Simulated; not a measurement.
# Cd3Te2S: a trial structure relaxed, part 3 of 3

The task: take a trial cell of Cd3Te2S to zero force and stress.

DFT PBE, scalar-relativistic, plane waves, PAW. The steps go on from the part before.

**4. Variant: ecutwfc 29.4 Ry, xc rpbe, mixing.algorithm broyden, mixing.beta 0.2, mixing.ndim 8**

File input.yaml:

```yaml
crystal:
  lattice:
    - [7.5249597539, -3.4e-09, 0.0]
    - [-3.762479874, 6.516806311, 0.0]
    - [0.0, 0.0, 4.0163928293]
  atoms:
    - { symbol: Cd, position: [0.5, 0.0, 0.5] }
    - { symbol: Cd, position: [0.0, 0.5, 0.5] }
    - { symbol: Cd, position: [0.5, 0.5, 0.5] }
    - { symbol: Te, position: [0.3333333333, 0.6666666667, 0.0] }
    - { symbol: Te, position: [0.6666666667, 0.3333333333, 0.0] }
    - { symbol: S, position: [0.0, 0.0, 0.0] }
basis:
  ecutwfc: "29.4 Ry"
kpoints:
  mp_grid: { grid: [9, 9, 8] }
hamiltonian:
  xc: rpbe
scf:
  occupations: { method: gaussian, width: 0.1 }
  mixing: { algorithm: broyden, beta: 0.2, ndim: 8 }
output:
  forces: true
  eigenvalues: true
  stress: true
```

The run is started by

```console
> dft run input.yaml --threads 1 --pin off --max-ram 2048MiB --backend cpu --events-out ev --progress --plain --runs-dir out
```

Standard output, shortened:

```text
Warning: basis.ecutwfc = 400.00737781602356 eV is below the records' recommended 420 eV, and the density's cutoff is lower with it unless basis.ecutrho_ratio is high enough to keep the records' density cutoff: compare with a run at a higher cutoff
Warning: RAYON_NUM_THREADS=1 ignored (pool sized by the plan → 1); use --threads N
[...]
Pseudopotentials: kind: paw
Pseudopotential: Cd, paw, valence charge 20, recommended cutoff 420 eV (normal), Cd.paw
Pseudopotential: Te, paw, valence charge 16, recommended cutoff 420 eV (normal), Te.paw
[...]
--- Forces (eV/Å), atoms counted from 1 ---
  atom   1  Cd    -0.00000000     0.00000000     0.00000000
  atom   2  Cd     0.00000000    -0.00000000     0.00000000
  atom   3  Cd     0.00000000     0.00000000     0.00000000
  atom   4  Te     0.00000000    -0.00000000     0.00000000
  atom   5  Te    -0.00000000     0.00000000     0.00000000
  atom   6  S     -0.00000000    -0.00000000     0.00000000
[...]
--- Stress (GPa, compression-positive) ---
        1.513100       0.000000       0.000000
        0.000000       1.513100       0.000000
        0.000000       0.000000       1.745680
  P = ⅓ Tr σ = 1.5906 GPa (15.906 kbar)
--- Band table (eV; the first three rows and the last of 60) ---
[...]
```

Wall time 21 s (1 thread of Intel Xeon 6975P-C (Granite Rapids), shared host); peak memory 0.75 GiB.

```csv
run,ending,energy change,pressure (GPa),gap (eV),force (eV/Å),cycles,time
step 3,converged,-,0.0,0.00,0.00,-,3.5 min
variant,converged,not comparable,1.6,0.00,0.00,12,21 s
```

A change of functional puts the total energy on another scale; the pressure goes from 0.0 to 1.6 GPa. The cutoff changed too. The cutoff is under what these potentials recommend, as the log warns, so basis error is mixed in.

**5. Second relaxation, mesh chosen anew**

File input.yaml:

```yaml
crystal:
  lattice:
    - [7.5249597539, -3.4e-09, 0.0]
    - [-3.762479874, 6.516806311, 0.0]
    - [0.0, 0.0, 4.0163928293]
  atoms:
    - { symbol: Cd, position: [0.5, 0.0, 0.5] }
    - { symbol: Cd, position: [0.0, 0.5, 0.5] }
    - { symbol: Cd, position: [0.5, 0.5, 0.5] }
    - { symbol: Te, position: [0.3333333333, 0.6666666667, 0.0] }
    - { symbol: Te, position: [0.6666666667, 0.3333333333, 0.0] }
    - { symbol: S, position: [0.0, 0.0, 0.0] }
basis:
  ecutwfc: 420
kpoints:
  mp_grid: { grid: [6, 6, 10] }
hamiltonian:
  xc: pbe
scf:
  occupations: { method: gaussian, width: 0.1 }
output:
  forces: true
  stress: true
  eigenvalues: true
relax:
  adjacent_minimum: "off"
  f_tol: 0.01
  max_steps: 80
  cell: { stress_tol: 0.05 }
```

The run is started by

```console
> dft run input.yaml --threads 1 --pin off --max-ram 2048MiB --backend cpu --events-out ev --progress --plain --runs-dir out
```

Standard output:

```text
Warning: RAYON_NUM_THREADS=1 ignored (pool sized by the plan → 1); use --threads N
[... 10 set-up lines as earlier in the session ...]
Crystal: 6 atoms, lattice volume = 196.959 Å³
Basis set: ecut = 420 eV, 3877 PW (Γ), exchange–correlation on 108×108×54 points (8 copies of the dense FFT grid, shifted against one another)
Bands: 59, of which v1, the nominal top of the filled ones, is band 49 counted from 1 (48 counted from 0)
[... 1 set-up line as earlier in the session ...]
Space group: P6/mmm (ITA 191), of the structure as read, at distance tolerance 5.8e-5 Å
k-points: 42 of 360
[... 10 set-up lines as earlier in the session ...]
SCF iter   1: F=—  HF=-39623.743709 eV  |F-HF|=—  |Δ(HF+E_count)|=         —  Δρ=5.33e-3  dr2=2.81e-1  ethr=1.77e-3  ⟨swp⟩=7.4  Hψ=9638  notcnv=0  defer=10
preconditioner: auto → LDOS  [metal: Δε(μ)=0.015 eV  Ē_g=10.505 eV  σ=0.100 eV  W_gap=0.09  n_scr=44 (ndim 8)  ℏωp=19.4 eV  f_vac=0.112  D(μ)=6.68/eV (n_scr^D=44)  β→1.0]
SCF iter   2: F=—  HF=-39623.719725 eV  |F-HF|=—  |Δ(HF+E_count)|=   2.40e-2  Δρ=2.28e-3  dr2=2.93e-2  ethr=2.87e-4  ⟨swp⟩=1.0  Hψ=2856  notcnv=0  defer=20
SCF iter   3: F=—  HF=-39623.717476 eV  |F-HF|=—  |Δ(HF+E_count)|=   2.25e-3  Δρ=1.67e-3  dr2=1.02e-2  ethr=2.99e-5  ⟨swp⟩=2.0  Hψ=3014  notcnv=0  defer=20
SCF iter   4: F=—  HF=-39623.715941 eV  |F-HF|=—  |Δ(HF+E_count)|=   1.53e-3  Δρ=7.55e-4  dr2=1.33e-3  ethr=1.04e-5  ⟨swp⟩=2.5  Hψ=4050  notcnv=0  defer=20
SCF iter   5: F=—  HF=-39623.715597 eV  |F-HF|=—  |Δ(HF+E_count)|=   3.44e-4  Δρ=1.30e-4  dr2=8.29e-5  ethr=1.35e-6  ⟨swp⟩=2.5  Hψ=4104  notcnv=0  defer=20
SCF iter   6: F=—  HF=-39623.715628 eV  |F-HF|=—  |Δ(HF+E_count)|=   3.12e-5  Δρ=2.21e-5  dr2=2.66e-6  ethr=8.46e-8  ⟨swp⟩=2.0  Hψ=3393  notcnv=0  defer=20
SCF iter   7: F=-39623.715629 eV  HF=-39623.715629 eV  |F-HF|=1.18e-8  |Δ(HF+E_count)|=   2.52e-7  Δρ=4.92e-6  dr2=9.65e-8  ethr=1.02e-10  ⟨swp⟩=8.9  Hψ=11858  notcnv=0
SCF 1 converged in 7 iterations: F = -39623.715629 eV  dr2 = 9.65e-8
relax step   1: F+E_penalty+E_count = -39623.71562850 eV  Δ(F+E_penalty+E_count) = +0.000e0 eV  max|allowed force component| = 3.469e-18 eV/Å  Δτ_max = 0.0000 Å  P = -0.067 GPa  Ω = 196.959 Å³  (7 SCF iters, dr2 threshold 1.00e-7 eV, accepted)
Crystal: 6 atoms, lattice volume = 196.629 Å³
[... 2 set-up lines as earlier in the session ...]
iter 1 solved again at ethr=1.22e-7 eV; its pass at ethr=3.10e-3 eV (dr2=1.20e-4 eV) is discarded
SCF iter   1: F=—  HF=-39623.716154 eV  |F-HF|=—  |Δ(HF+E_count)|=         —  Δρ=1.35e-4  dr2=3.92e-5  ethr=1.22e-7  ⟨swp⟩=3.0  Hψ=11601  notcnv=0
preconditioner: auto → LDOS  [metal: Δε(μ)=0.023 eV  Ē_g=10.493 eV  σ=0.100 eV  W_gap=0.13  n_scr=44 (ndim 8)  ℏωp=19.5 eV  f_vac=0.116  D(μ)=4.44/eV (n_scr^D=32)  β→1.0]
SCF iter   2: F=—  HF=-39623.716149 eV  |F-HF|=—  |Δ(HF+E_count)|=   5.58e-6  Δρ=4.05e-5  dr2=3.40e-6  ethr=4.00e-8  ⟨swp⟩=2.0  Hψ=3617  notcnv=0
SCF iter   3: F=—  HF=-39623.716149 eV  |F-HF|=—  |Δ(HF+E_count)|=   2.85e-8  Δρ=3.11e-5  dr2=1.64e-6  ethr=3.47e-9  ⟨swp⟩=2.0  Hψ=4539  notcnv=0
SCF iter   4: F=-39623.716148 eV  HF=-39623.716148 eV  |F-HF|=7.18e-8  |Δ(HF+E_count)|=   4.48e-7  Δρ=5.82e-6  dr2=1.20e-7  ethr=1.32e-10  ⟨swp⟩=5.0  Hψ=10844  notcnv=0
SCF 2 converged in 4 iterations: F = -39623.716148 eV  dr2 = 1.20e-7
relax step   2: F+E_penalty+E_count = -39623.71614831 eV  Δ(F+E_penalty+E_count) = -5.198e-4 eV  max|allowed force component| = 4.915e-18 eV/Å  Δτ_max = 0.0000 Å  P = +0.040 GPa  Ω = 196.629 Å³  energy of the carried Pulay correction = +6.862e-5 eV  (4 SCF iters, dr2 threshold 1.30e-7 eV, accepted)
Crystal: 6 atoms, lattice volume = 196.780 Å³
iter 1 solved again at ethr=4.21e-9 eV; its pass at ethr=3.10e-3 eV (dr2=4.13e-6 eV) is discarded
SCF iter   1: F=—  HF=-39623.716152 eV  |F-HF|=—  |Δ(HF+E_count)|=         —  Δρ=2.02e-5  dr2=9.71e-7  ethr=4.21e-9  ⟨swp⟩=3.0  Hψ=11178  notcnv=0
preconditioner: auto → LDOS  [metal: Δε(μ)=0.023 eV  Ē_g=10.491 eV  σ=0.100 eV  W_gap=0.13  n_scr=44 (ndim 8)  ℏωp=19.5 eV  f_vac=0.117  D(μ)=4.45/eV (n_scr^D=32)  β→1.0]
SCF iter   2: F=—  HF=-39623.716145 eV  |F-HF|=—  |Δ(HF+E_count)|=   7.30e-6  Δρ=5.63e-6  dr2=1.32e-7  ethr=9.91e-10  ⟨swp⟩=2.0  Hψ=3538  notcnv=0
SCF iter   3: F=—  HF=-39623.716145 eV  |F-HF|=—  |Δ(HF+E_count)|=   1.05e-9  Δρ=4.90e-6  dr2=3.59e-8  ethr=1.35e-10  ⟨swp⟩=2.1  Hψ=4399  notcnv=0
SCF iter   4: F=-39623.716145 eV  HF=-39623.716145 eV  |F-HF|=3.69e-9  |Δ(HF+E_count)|=   1.18e-8  Δρ=1.63e-6  dr2=4.19e-9  ethr=8.46e-12  ⟨swp⟩=3.0  Hψ=9217  notcnv=0
SCF 3 converged in 4 iterations: F = -39623.716145 eV  dr2 = 4.19e-9
relax step   3: F+E_penalty+E_count = -39623.71614515 eV  Δ(F+E_penalty+E_count) = +3.160e-6 eV  max|allowed force component| = 4.433e-18 eV/Å  Δτ_max = 0.0000 Å  P = +0.011 GPa  Ω = 196.780 Å³  energy of the carried Pulay correction = +3.809e-5 eV  (4 SCF iters, dr2 threshold 8.29e-9 eV, accepted)
Initial wavefunctions: pseudopotential atomic-orbital guess (no wavefunctions were taken with the density)
iter 1 solved again at ethr=3.04e-7 eV; its pass at ethr=3.10e-3 eV (dr2=2.98e-4 eV) is discarded
SCF iter   1: F=—  HF=-39623.716061 eV  |F-HF|=—  |Δ(HF+E_count)|=         —  Δρ=2.19e-5  dr2=3.01e-8  ethr=3.04e-7  ⟨swp⟩=3.5  Hψ=15764  notcnv=0
eigensolver tolerance schedule: the retry pair's looser diagonalisation over-reported the residual by 9891.31 of it (diagonalisation noise at 33.18 of the residual, at the tolerance the schedule requests for it); recorded, not acted on — ethr = c·dr2/N_el stays at c = 1.0e-1
preconditioner: auto → LDOS  [metal: Δε(μ)=0.023 eV  Ē_g=10.491 eV  σ=0.100 eV  W_gap=0.13  n_scr=44 (ndim 8)  ℏωp=19.5 eV  f_vac=0.116  D(μ)=4.45/eV (n_scr^D=32)  β→1.0]
SCF iter   2: F=—  HF=-39623.716114 eV  |F-HF|=—  |Δ(HF+E_count)|=   5.31e-5  Δρ=1.48e-6  dr2=3.75e-9  ethr=3.08e-11  ⟨swp⟩=3.9  Hψ=5798  notcnv=0
SCF iter   3: F=—  HF=-39623.716114 eV  |F-HF|=—  |Δ(HF+E_count)|=   1.79e-9  Δρ=9.84e-7  dr2=1.38e-9  ethr=3.83e-12  ⟨swp⟩=2.1  Hψ=4541  notcnv=0
SCF iter   4: F=-39623.716114 eV  HF=-39623.716114 eV  |F-HF|=1.46e-11  |Δ(HF+E_count)|=   1.12e-9  Δρ=1.06e-7  dr2=2.76e-11  ethr=1.00e-12  ⟨swp⟩=5.7  Hψ=11304  notcnv=0
SCF 4 converged in 4 iterations: F = -39623.716114 eV  dr2 = 2.76e-11
relax step   4: F+E_penalty+E_count = -39623.71611427 eV  Δ(F+E_penalty+E_count) = +3.088e-5 eV  max|allowed force component| = 7.806e-18 eV/Å  Δτ_max = 0.0000 Å  P = +0.011 GPa  Ω = 196.780 Å³  stress off target by 1.32e-2 GPa  SCF on the basis re-selected at this cell (its energy is not comparable with the rows above)  (4 SCF iters)
basis re-selected at this cell: Δ(F+E_penalty+E_count) = +3.088e-5 eV, ΔP = +0.000 GPa vs the last step (what re-selecting the basis moved, of the pressure what is left beyond the Pulay correction that the steps carried, after the strain that the cell walked since its last selection, with what the two solves' SCF thresholds leave and, on support functions, any second-order correction that the steps lacked; it is no measure of the basis error at this ecutwfc). This SCF's stress stands 1.32e-2 GPa from its target on what of the cell is left free (relax.cell.stress_tol is 5.00e-2 GPa) and its largest allowed force component is 7.81e-18 eV/Å (relax.f_tol is 1.00e-2 eV/Å): within both
SCF converged after 4 iterations
Free energy (F): -39623.716114 eV
Harris-Foulkes:  -39623.716114 eV  (|F-HF|=1.46e-11)
Internal energy: -39623.693857 eV  (E = F + TS)
E sigma→0 (E₀):  -39623.704986 eV
Entropy (-TS):   -0.022257 eV (-3.710 meV/atom)
Fermi energy:    6.971985 eV
--- Per-component energies (eV) ---
  E_band       = -2183.272170
  E_kinetic    = 1977.545876
  E_local      = -16731.276265  (includes V_loc(G=0)·N_el)
  E_nonlocal   = -491.871991
  E_hartree    = 8202.347569
  E_xc         = -871.378769
  E_vxc        = -954.329604  (∫ρ·V_xc dr)
  E_paw        = -22175.899050  (= ΣΔE_a)
  E_vpaw       = -2388.035388  (= ΣTr[D̂ρ^β])
  E_aug_tail   = -0.000325  (compensation charges beyond the density's cutoff)
  E_ewald      = -9533.160902
  E_smearing   = -0.022257  (= −TS)
  E_closure    = 0.000000  (closes the sum)
  Σ components = -39623.716114   (vs F -39623.716114, Δ=0.00e0)
--- Forces (eV/Å), atoms counted from 1 ---
  atom   1  Cd     0.00000000     0.00000000     0.00000000
  atom   2  Cd     0.00000000     0.00000000     0.00000000
  atom   3  Cd     0.00000000     0.00000000     0.00000000
  atom   4  Te     0.00000000     0.00000000     0.00000000
  atom   5  Te    -0.00000000    -0.00000000     0.00000000
  atom   6  S      0.00000000     0.00000000     0.00000000
  max |Σ_I F_I| component: 1.73e-18 eV/Å
--- Stress (GPa, compression-positive) ---
        0.013153      -0.000000       0.000000
       -0.000000       0.013153       0.000000
        0.000000       0.000000       0.007194
  P = ⅓ Tr σ = 0.0112 GPa (0.112 kbar)
--- Band table (eV; the first three rows and the last of 42) ---
  k-point 0: bands = ["-95.7280", "-95.7279", "-95.7279", "-56.8152", "-56.8152", "-56.8147", "-56.7886", "-56.7871", "-56.7871", "-56.7735", "-56.7734", "-56.7734", "-29.9155", "-29.9149", "-29.9058", "-29.9058", "-29.9056", "-29.9056", "-29.8743", "-29.8743", "-29.8735", "-29.8735", "-5.1881", "-4.3444", "-3.3198", "-2.0076", "-1.8465", "-1.7998", "-1.7998", "-1.7611", "-1.7611", "-1.6886", "-1.6886", "-1.5555", "-1.5555", "-1.5525", "-1.5525", "-1.5185", "-1.4604", "-1.3765", "2.3395", "2.3395", "4.1733", "4.1733", "5.1566", "6.1941", "6.6390", "6.6390", "6.9443", "7.3672", "9.9012", "10.6637", "10.6637", "10.6821", "10.6821", "11.8906", "12.3071", "12.3071", "12.7785"]
  k-point 1: bands = ["-95.7280", "-95.7279", "-95.7279", "-56.8152", "-56.8152", "-56.8147", "-56.7886", "-56.7871", "-56.7871", "-56.7736", "-56.7735", "-56.7735", "-29.9151", "-29.9145", "-29.9059", "-29.9059", "-29.9057", "-29.9057", "-29.8742", "-29.8742", "-29.8735", "-29.8735", "-5.1184", "-4.3629", "-3.3032", "-1.9082", "-1.8428", "-1.7873", "-1.7873", "-1.7444", "-1.7444", "-1.7115", "-1.7115", "-1.5616", "-1.5616", "-1.5501", "-1.5501", "-1.5233", "-1.4600", "-1.3970", "2.4093", "2.4093", "4.2337", "4.2910", "4.2910", "6.1604", "6.6815", "6.6815", "7.0242", "7.2674", "9.8967", "9.8967", "10.6141", "10.6141", "10.8427", "12.1685", "12.5662", "12.5662", "12.8821"]
  k-point 2: bands = ["-95.7280", "-95.7279", "-95.7279", "-56.8152", "-56.8152", "-56.8147", "-56.7886", "-56.7871", "-56.7871", "-56.7737", "-56.7736", "-56.7736", "-29.9140", "-29.9134", "-29.9060", "-29.9060", "-29.9060", "-29.9060", "-29.8742", "-29.8742", "-29.8736", "-29.8736", "-4.9190", "-4.4077", "-3.2587", "-1.8444", "-1.7710", "-1.7710", "-1.7695", "-1.7695", "-1.6863", "-1.6863", "-1.6273", "-1.5773", "-1.5773", "-1.5418", "-1.5418", "-1.5358", "-1.4590", "-1.4567", "2.6214", "2.6214", "3.0589", "4.6250", "4.6250", "4.8487", "6.7974", "6.7974", "6.8027", "8.1942", "8.5556", "8.5556", "10.3576", "10.3576", "12.6078", "12.7524", "12.8083", "12.8083", "13.1825"]
  k-point 41: bands = ["-95.7280", "-95.7280", "-95.7279", "-56.8152", "-56.8149", "-56.8149", "-56.7878", "-56.7878", "-56.7871", "-56.7739", "-56.7739", "-56.7739", "-29.9108", "-29.9108", "-29.9070", "-29.9067", "-29.9067", "-29.9063", "-29.8742", "-29.8738", "-29.8738", "-29.8734", "-4.3586", "-4.3586", "-3.1595", "-1.8808", "-1.8603", "-1.8603", "-1.7056", "-1.6417", "-1.6173", "-1.6173", "-1.5979", "-1.5979", "-1.5813", "-1.5260", "-1.5260", "-1.4931", "-1.2657", "-1.2657", "1.6805", "1.6805", "3.6771", "4.8204", "4.8204", "5.1124", "6.2863", "6.3689", "6.9512", "6.9512", "7.3505", "7.3505", "10.7718", "11.1065", "11.6127", "11.6127", "11.7166", "11.7166", "11.7784"]
--- Relaxed structure (3 steps of the walk, 3 accepted, 1 SCFs on fresh bases) ---
  F+E_penalty+E_count = -39623.71611427 eV   max|allowed force component| = 7.806e-18 eV/Å   (the final SCF, on the basis selected at the relaxed cell)
  cell:  # Å, volume = 196.7803 Å³
    - [7.533704873569152, -3.407138476369628e-9, 0.0]
    - [-3.7668524338339076, 6.524379806829088, 0.0]
    - [0.0, 0.0, 4.003443296179628]
  atoms:
    - { symbol: Cd, position: [0.5, 0.0, 0.5] }
    - { symbol: Cd, position: [-2.7755575615628914e-17, 0.5, 0.5] }
    - { symbol: Cd, position: [0.49999999999999994, 0.5, 0.5] }
    - { symbol: Te, position: [0.33333333333333326, 0.6666666666666666, 0.0] }
    - { symbol: Te, position: [0.6666666666666667, 0.33333333333333326, 0.0] }
    - { symbol: S, position: [-6.166803618435476e-37, -3.899390966130816e-36, 0.0] }
```

Wall time 48 s (1 thread of Intel Xeon 6975P-C (Granite Rapids), shared host); peak memory 0.72 GiB.

Relaxation path:

| step | energy from step 1 (eV/cell) | largest force component (eV/Å) | pressure (GPa) | volume (Å³) |
| --- | --- | --- | --- | --- |
| 1 | 0.0000 | 0.0000 | -0.07 | 196.96 |
| 2 | -0.0005 | 0.0000 | 0.04 | 196.63 |
| 3 | -0.0005 | 0.0000 | 0.01 | 196.78 |
| 4 | -0.0005 | 0.0000 | 0.01 | 196.78 |

Step 1 is the start. Step 4 repeats the geometry before it on a plane-wave basis chosen anew for that cell, so its energy need not be comparable with the rows above.

|  | before | after | change |
| --- | --- | --- | --- |
| a (Å) | 7.525 | 7.534 | +0.1 % |
| b (Å) | 7.525 | 7.534 | +0.1 % |
| c (Å) | 4.016 | 4.003 | -0.3 % |
| volume (Å³/atom) | 32.83 | 32.80 | -0.1 % |
| shortest distance (Å) | 2.958 | 2.956 | -0.1 % |
| space group (0.01 Å) | P6/mmm | P6/mmm | same |

The run keeps the 24 symmetry operations of the start, so it could not have lowered the symmetry.

**6. Variant: xc rpbe**

Changes to input.yaml since step 5:

```diff
@@ -2,5 +2,5 @@
   lattice:
-    - [7.5249597539, -3.4e-09, 0.0]
-    - [-3.762479874, 6.516806311, 0.0]
-    - [0.0, 0.0, 4.0163928293]
+    - [7.5337048736, -3.4e-09, 0.0]
+    - [-3.7668524338, 6.5243798068, 0.0]
+    - [0.0, 0.0, 4.0034432962]
   atoms:
@@ -17,3 +17,3 @@
 hamiltonian:
-  xc: pbe
+  xc: rpbe
 scf:
@@ -22,8 +22,3 @@
   forces: true
+  eigenvalues: true
   stress: true
-  eigenvalues: true
-relax:
-  adjacent_minimum: "off"
-  f_tol: 0.01
-  max_steps: 80
-  cell: { stress_tol: 0.05 }
```

The run is started by

```console
> dft run input.yaml --threads 1 --pin off --max-ram 2048MiB --backend cpu --events-out ev --progress --plain --runs-dir out
```

Standard output, shortened:

```text
Warning: RAYON_NUM_THREADS=1 ignored (pool sized by the plan → 1); use --threads N
[...]
[... 4 set-up lines as earlier in the session ...]
Functional definition: RPBE
[...]
Crystal: 6 atoms, lattice volume = 196.780 Å³
[...]
  atom   3  Cd    -0.00000000     0.00000000     0.00000000
  atom   4  Te     0.00000000     0.00000000     0.00000000
  atom   5  Te     0.00000000     0.00000000    -0.00000000
  atom   6  S      0.00000000     0.00000000     0.00000000
[...]
--- Stress (GPa, compression-positive) ---
        1.499515      -0.000000      -0.000000
       -0.000000       1.499515      -0.000000
       -0.000000      -0.000000       1.726070
  P = ⅓ Tr σ = 1.5750 GPa (15.750 kbar)
--- Band table (eV; the first three rows and the last of 42) ---
[...]
```

Run time: 12 s. Hardware: 1 thread of Intel Xeon 6975P-C (Granite Rapids), shared host; peak memory 0.68 GiB.

```csv
run,ending,energy change,pressure (GPa),gap (eV),force (eV/Å),cycles,time
step 5,converged,-,0.0,0.00,0.00,-,48 s
variant,converged,not comparable,1.6,0.00,0.00,8,12 s
```

After a change of functional the difference of the totals has no physical meaning; the pressure goes from 0.0 to 1.6 GPa. At this fixed cell a higher pressure means that this functional prefers a larger volume than the reference.

**7. Summary of results**

The summary covers parts 1 to 3. Changes of volume or cell count from the first structure of part 1.

```
                              quantity                                                                       value
symmetry at the end (tolerance 0.05 Å)                                                space group P6/mmm (No. 191)
                     conventional cell  a = 7.534 Å, b = 7.534 Å, c = 4.003 Å, α = 90.00°, β = 90.00°, γ = 120.00°
                                volume                                                               32.80 Å³/atom
              energy over the elements                                                               +0.27 eV/atom
                       gap on the mesh                                                                none (metal)
```

What this shows: The space group P6/mmm (No. 191) is kept, and the volume per atom grows by 20.8 % from the first guess. The formation energy is positive, so the separate elements lie lower. No finished test with a distortion of lower symmetry is shown, so the end may be a saddle point. The runs treat Te without spin-orbit coupling.
